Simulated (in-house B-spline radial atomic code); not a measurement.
# Ac³⁶⁺: excited configurations in jj coupling

How much energy does it take to promote electrons of Ac³⁶⁺ to other shells? Each configuration is solved by itself and compared with the reference.

The numbers are computed with in-house B-spline radial atomic code version 1 (Dirac-Hartree-Fock, average of configuration, Fermi nucleus, basis-set limit), except any that are marked as measured or tabulated.

**1. The atom as given**

```
element       : actinium (Z = 89)
charge        : +36
electrons     : 53
configuration : 1s2 2s2 2p6 3s2 3p6 3d10 4s2 4p6 4d10 4f-6 4f+1
Hamiltonian   : Dirac-Coulomb
nucleus       : Fermi, rms radius 5.670 fm
```

In configurations, a minus sign after the shell means j = l − 1/2 and a plus sign j = l + 1/2; the count of electrons follows.

Input settings:

```ini
Z = 89
electrons = 53.0
configuration = 1s2 2s2 2p6 3s2 3p6 3d10 4s2 4p6 4d10 4f-6 4f+1
hamiltonian = dirac
method = hf
spin_polarised = False
nucleus = fermi
rms_radius = 5.669742287528599
mass_number = 227
atomic_mass = 227.027750594
speed_of_light = 137.035999084
```

The reference is known from an earlier run: -25060.938156 hartree in all. Up to eight levels, counted from the top:

| orbital | occupation | energy (eV) | <r> (bohr) |
| --- | --- | --- | --- |
| 3d5/2 | 6 | -4561.71 | 0.1453 |
| 4s1/2 | 2 | -2503.76 | 0.3270 |
| 4p1/2 | 2 | -2354.11 | 0.3244 |
| 4p3/2 | 4 | -2131.10 | 0.3537 |
| 4d3/2 | 4 | -1893.89 | 0.3457 |
| 4d5/2 | 6 | -1834.59 | 0.3554 |
| 4f5/2 | 6 | -1541.14 | 0.3313 |
| 4f7/2 | 1 | -1523.18 | 0.3357 |

**2. Configuration 1s2 2s2 2p6 3s2 3p6 3d10 4s2 4p6 4d10 4f-6 8f+1**

Changes to the settings of step 1:

```diff
@@ -2,3 +2,3 @@
 electrons = 53.0
-configuration = 1s2 2s2 2p6 3s2 3p6 3d10 4s2 4p6 4d10 4f-6 4f+1
+configuration = 1s2 2s2 2p6 3s2 3p6 3d10 4s2 4p6 4d10 4f-6 8f+1
 hamiltonian = dirac
```

From the run's result record (rounded, not every field):

```text
status: converged
iterations: 9
energy [hartree]: {"total": -25016.9116215, "kinetic": 30210.5716785, "nuclear": -61425.7730659, "coulomb": 6583.48564536, "exact_exchange": -385.19587943}
breit [hartree]: {"gaunt": 36.85045, "retardation": -3.86817, "frequency_dependence": -0.8495405}
qed [hartree]: {"self_energy": 29.35053, "uehling": -6.968434, "wichmann_kroll": 0.3566966}
recoil [hartree]: 0.03561365
total_with_corrections [hartree]: -24962.0044834
orbitals [hartree, bohr; first row names the columns]:
  - ["name", "occ", "eps", "<r>"]
  - ["1s1/2", 2.0, -4002.0967, 0.014332]
  - ["2s1/2", 2.0, -786.02196, 0.059423]
  - ["2p1/2", 2.0, -757.95779, 0.04839]
  - ["2p3/2", 4.0, -638.33787, 0.058164]
  - ["3s1/2", 2.0, -236.20683, 0.1539]
  - ["3p1/2", 2.0, -223.73564, 0.14506]
  - ["3p3/2", 4.0, -195.62795, 0.16213]
  - ["3d3/2", 4.0, -176.04141, 0.14051]
  - ["3d5/2", 6.0, -169.82718, 0.14519]
  - ["4s1/2", 2.0, -93.835637, 0.32578]
  - ["4p1/2", 2.0, -88.363637, 0.32301]
  - ["4p3/2", 4.0, -80.04014, 0.35199]
  - ["4d3/2", 4.0, -71.390376, 0.34353]
  - ["4d5/2", 6.0, -69.097678, 0.35323]
  - ["4f5/2", 6.0, -58.507792, 0.32805]
  - ["8f7/2", 1.0, -11.838661, 2.1837]
sum_r [bohr^k]: {"-1": 690.2876, "1": 13.50759, "2": 9.042263}
energy_minus_base [hartree]: 44.0265346
energy_minus_base_with_corrections [hartree]: 44.0327902
```

It took 0.58 s on 1 thread, shared host.

energy_minus_base is the energy less that of the reference run.

**3. Run with 1s2 2s2 2p6 3s2 3p6 3d10 4s2 4p6 4d-4 4d+5 4f-5 4f+2 5p+1**

Changes to the settings of step 2:

```diff
@@ -2,3 +2,3 @@
 electrons = 53.0
-configuration = 1s2 2s2 2p6 3s2 3p6 3d10 4s2 4p6 4d10 4f-6 8f+1
+configuration = 1s2 2s2 2p6 3s2 3p6 3d10 4s2 4p6 4d-4 4d+5 4f-5 4f+2 5p+1
 hamiltonian = dirac
```

Results of the run:

```text
status: converged
iterations: 9
energy [hartree]: {"total": -25034.6456706, "kinetic": 30228.1423948, "nuclear": -61517.9429255, "coulomb": 6635.21519868, "exact_exchange": -380.060338573}
breit [hartree]: {"gaunt": 36.81859, "retardation": -3.869005, "frequency_dependence": -0.8528286}
qed [hartree]: {"self_energy": 29.35566, "uehling": -6.968521, "wichmann_kroll": 0.3567049}
recoil [hartree]: 0.03562893
total_with_corrections [hartree]: -24979.7694499
orbitals [hartree, bohr; first row names the columns]:
  - ["name", "occ", "eps", "<r>"]
  - ["1s1/2", 2.0, -4001.086, 0.014332]
  - ["2s1/2", 2.0, -785.00614, 0.059419]
  - ["2p1/2", 2.0, -756.96543, 0.048387]
  - ["2p3/2", 4.0, -637.31364, 0.058156]
  - ["3s1/2", 2.0, -235.03756, 0.15389]
  - ["3p1/2", 2.0, -222.51128, 0.14501]
  - ["3p3/2", 4.0, -194.50826, 0.16212]
  - ["3d3/2", 4.0, -174.79107, 0.14039]
  - ["3d5/2", 6.0, -168.73936, 0.14545]
  - ["4s1/2", 2.0, -92.726326, 0.32607]
  - ["4p1/2", 2.0, -87.201098, 0.32345]
  - ["4p3/2", 4.0, -78.952917, 0.35248]
  - ["4d3/2", 4.0, -70.197827, 0.34441]
  - ["4d5/2", 5.0, -68.206215, 0.35353]
  - ["4f5/2", 5.0, -57.355089, 0.32925]
  - ["4f7/2", 2.0, -56.68933, 0.33332]
  - ["5p3/2", 1.0, -41.746956, 0.65202]
sum_r [bohr^k]: {"-1": 691.3233, "1": 11.97661, "2": 4.144966}
energy_minus_base [hartree]: 26.2924855
energy_minus_base_with_corrections [hartree]: 26.2678237
```

It took 0.56 s on 1 thread, shared host.

**4. Run with 1s2 2s2 2p6 3s2 3p6 3d10 4s2 4p6 4d-3 4d+6 4f-2 4f+5 8f+1**

Changes to the settings of step 3:

```diff
@@ -2,3 +2,3 @@
 electrons = 53.0
-configuration = 1s2 2s2 2p6 3s2 3p6 3d10 4s2 4p6 4d-4 4d+5 4f-5 4f+2 5p+1
+configuration = 1s2 2s2 2p6 3s2 3p6 3d10 4s2 4p6 4d-3 4d+6 4f-2 4f+5 8f+1
 hamiltonian = dirac
```

Results of the run:

```text
status: converged
iterations: 8
energy [hartree]: {"total": -25001.8142156, "kinetic": 30188.3310466, "nuclear": -61383.61656, "coulomb": 6571.24454064, "exact_exchange": -377.77324275}
breit [hartree]: {"gaunt": 36.70341, "retardation": -3.86074, "frequency_dependence": -0.8508417}
qed [hartree]: {"self_energy": 29.35925, "uehling": -6.968924, "wichmann_kroll": 0.3567214}
recoil [hartree]: 0.03559526
total_with_corrections [hartree]: -24947.039748
orbitals [hartree, bohr; first row names the columns]:
  - ["name", "occ", "eps", "<r>"]
  - ["1s1/2", 2.0, -4002.5804, 0.014332]
  - ["2s1/2", 2.0, -786.39178, 0.059415]
  - ["2p1/2", 2.0, -758.31973, 0.048379]
  - ["2p3/2", 4.0, -638.73438, 0.058155]
  - ["3s1/2", 2.0, -236.27795, 0.15385]
  - ["3p1/2", 2.0, -223.60468, 0.14487]
  - ["3p3/2", 4.0, -195.83054, 0.16215]
  - ["3d3/2", 4.0, -175.70848, 0.14029]
  - ["3d5/2", 6.0, -170.23018, 0.14536]
  - ["4s1/2", 2.0, -93.78493, 0.32578]
  - ["4p1/2", 2.0, -87.849419, 0.32324]
  - ["4p3/2", 4.0, -80.170792, 0.3518]
  - ["4d3/2", 3.0, -70.840086, 0.34418]
  - ["4d5/2", 6.0, -69.518325, 0.35248]
  - ["4f5/2", 2.0, -58.163523, 0.32844]
  - ["4f7/2", 5.0, -57.951859, 0.33212]
  - ["8f7/2", 1.0, -11.85074, 2.182]
sum_r [bohr^k]: {"-1": 689.814, "1": 13.50836, "2": 9.033393}
energy_minus_base [hartree]: 59.1239405
energy_minus_base_with_corrections [hartree]: 58.9975256
```

Run time: 0.62 s. Hardware: 1 thread, shared host.

**5. Run with 1s2 2s2 2p6 3s2 3p6 3d10 4s2 4p6 4d-4 4d+5 4f+8**

Changes to the settings of step 4:

```diff
@@ -2,3 +2,3 @@
 electrons = 53.0
-configuration = 1s2 2s2 2p6 3s2 3p6 3d10 4s2 4p6 4d-3 4d+6 4f-2 4f+5 8f+1
+configuration = 1s2 2s2 2p6 3s2 3p6 3d10 4s2 4p6 4d-4 4d+5 4f+8
 hamiltonian = dirac
```

Results of the run:

```text
status: converged
iterations: 9
energy [hartree]: {"total": -25046.5955656, "kinetic": 30232.8813129, "nuclear": -61577.673276, "coulomb": 6684.45887694, "exact_exchange": -386.262479426}
breit [hartree]: {"gaunt": 36.72599, "retardation": -3.862594, "frequency_dependence": -0.8495406}
qed [hartree]: {"self_energy": 29.35453, "uehling": -6.968206, "wichmann_kroll": 0.3566847}
recoil [hartree]: 0.03560058
total_with_corrections [hartree]: -24991.8030945
orbitals [hartree, bohr; first row names the columns]:
  - ["name", "occ", "eps", "<r>"]
  - ["1s1/2", 2.0, -4000.3812, 0.014332]
  - ["2s1/2", 2.0, -784.15903, 0.059413]
  - ["2p1/2", 2.0, -756.14707, 0.04838]
  - ["2p3/2", 4.0, -636.46958, 0.058153]
  - ["3s1/2", 2.0, -234.05158, 0.1539]
  - ["3p1/2", 2.0, -221.28502, 0.14486]
  - ["3p3/2", 4.0, -193.6807, 0.16226]
  - ["3d3/2", 4.0, -173.36363, 0.14]
  - ["3d5/2", 6.0, -168.11281, 0.14578]
  - ["4s1/2", 2.0, -91.956426, 0.32696]
  - ["4p1/2", 2.0, -86.061843, 0.32464]
  - ["4p3/2", 4.0, -78.406234, 0.3535]
  - ["4d3/2", 4.0, -68.811905, 0.34695]
  - ["4d5/2", 5.0, -67.985832, 0.35425]
  - ["4f7/2", 8.0, -56.097575, 0.3352]
sum_r [bohr^k]: {"-1": 691.9944, "1": 11.71592, "2": 3.842042}
energy_minus_base [hartree]: 14.3425905
energy_minus_base_with_corrections [hartree]: 14.2341791
```

Run time: 0.43 s. Hardware: 1 thread, shared host.

**6. 1s2 2s2 2p6 3s2 3p6 3d10 4s2 4p6 4d10 4f-4 4f+2 5p+1**

Changes to the settings of step 5:

```diff
@@ -2,3 +2,3 @@
 electrons = 53.0
-configuration = 1s2 2s2 2p6 3s2 3p6 3d10 4s2 4p6 4d-4 4d+5 4f+8
+configuration = 1s2 2s2 2p6 3s2 3p6 3d10 4s2 4p6 4d10 4f-4 4f+2 5p+1
 hamiltonian = dirac
```

Results of the run:

```text
status: converged
iterations: 8
energy [hartree]: {"total": -25045.6075331, "kinetic": 30239.1987376, "nuclear": -61537.5644232, "coulomb": 6633.55705792, "exact_exchange": -380.798905412}
breit [hartree]: {"gaunt": 36.84917, "retardation": -3.876379, "frequency_dependence": -0.8536635}
qed [hartree]: {"self_energy": 29.3587, "uehling": -6.968259, "wichmann_kroll": 0.3566918}
recoil [hartree]: 0.03565275
total_with_corrections [hartree]: -24990.7056128
orbitals [hartree, bohr; first row names the columns]:
  - ["name", "occ", "eps", "<r>"]
  - ["1s1/2", 2.0, -4000.8609, 0.014332]
  - ["2s1/2", 2.0, -784.8829, 0.059426]
  - ["2p1/2", 2.0, -756.78944, 0.048393]
  - ["2p3/2", 4.0, -637.20695, 0.058168]
  - ["3s1/2", 2.0, -235.15574, 0.15392]
  - ["3p1/2", 2.0, -222.57694, 0.14502]
  - ["3p3/2", 4.0, -194.64494, 0.16217]
  - ["3d3/2", 4.0, -174.7986, 0.14038]
  - ["3d5/2", 6.0, -168.8911, 0.14533]
  - ["4s1/2", 2.0, -92.860217, 0.32591]
  - ["4p1/2", 2.0, -87.230961, 0.32332]
  - ["4p3/2", 4.0, -79.148772, 0.35216]
  - ["4d3/2", 4.0, -70.14856, 0.34434]
  - ["4d5/2", 6.0, -68.293624, 0.3534]
  - ["4f5/2", 4.0, -57.422699, 0.32879]
  - ["4f7/2", 2.0, -56.885756, 0.33284]
  - ["5p3/2", 1.0, -41.773277, 0.65168]
sum_r [bohr^k]: {"-1": 691.5437, "1": 11.9944, "2": 4.158416}
energy_minus_base [hartree]: 15.3306229
energy_minus_base_with_corrections [hartree]: 15.3316608
```

Run time: 0.51 s. Hardware: 1 thread, shared host.

**7. Energies above the reference**

| net move | configuration | energy above the reference (eV) | with Breit, QED, recoil (eV) | largest <r> (bohr) |
| --- | --- | --- | --- | --- |
| 4d5/2, 6×4f5/2 → 7×4f7/2 | 1s2 2s2 2p6 3s2 3p6 3d10 4s2 4p6 4d-4 4d+5 4f+8 | 390.28 | 387.33 | 0.354 |
| 2×4f5/2 → 4f7/2, 5p3/2 | 1s2 2s2 2p6 3s2 3p6 3d10 4s2 4p6 4d10 4f-4 4f+2 5p+1 | 417.17 | 417.20 | 0.652 |
| 4d5/2, 4f5/2 → 4f7/2, 5p3/2 | 1s2 2s2 2p6 3s2 3p6 3d10 4s2 4p6 4d-4 4d+5 4f-5 4f+2 5p+1 | 715.45 | 714.78 | 0.652 |
| 4f7/2 → 8f7/2 | 1s2 2s2 2p6 3s2 3p6 3d10 4s2 4p6 4d10 4f-6 8f+1 | 1198.02 | 1198.19 | 2.18 |
| 4d3/2, 4×4f5/2 → 4×4f7/2, 8f7/2 | 1s2 2s2 2p6 3s2 3p6 3d10 4s2 4p6 4d-3 4d+6 4f-2 4f+5 8f+1 | 1608.84 | 1605.40 | 2.18 |

What this shows: The lowest of them is 4d5/2, 6×4f5/2 → 7×4f7/2 at 390.28 eV and the highest 4d3/2, 4×4f5/2 → 4×4f7/2, 8f7/2 at 1608.84 eV. 1 of them lies more than 2 % above the ionisation threshold that Koopmans' theorem gives (1523.18 eV), where such states can decay by emitting an electron. Two partly filled shells share a symmetry and can mix in the average, which may lower the energy, for: 4d3/2, 4×4f5/2 → 4×4f7/2, 8f7/2. These are averages over configurations, without correlation, not spectroscopic levels.
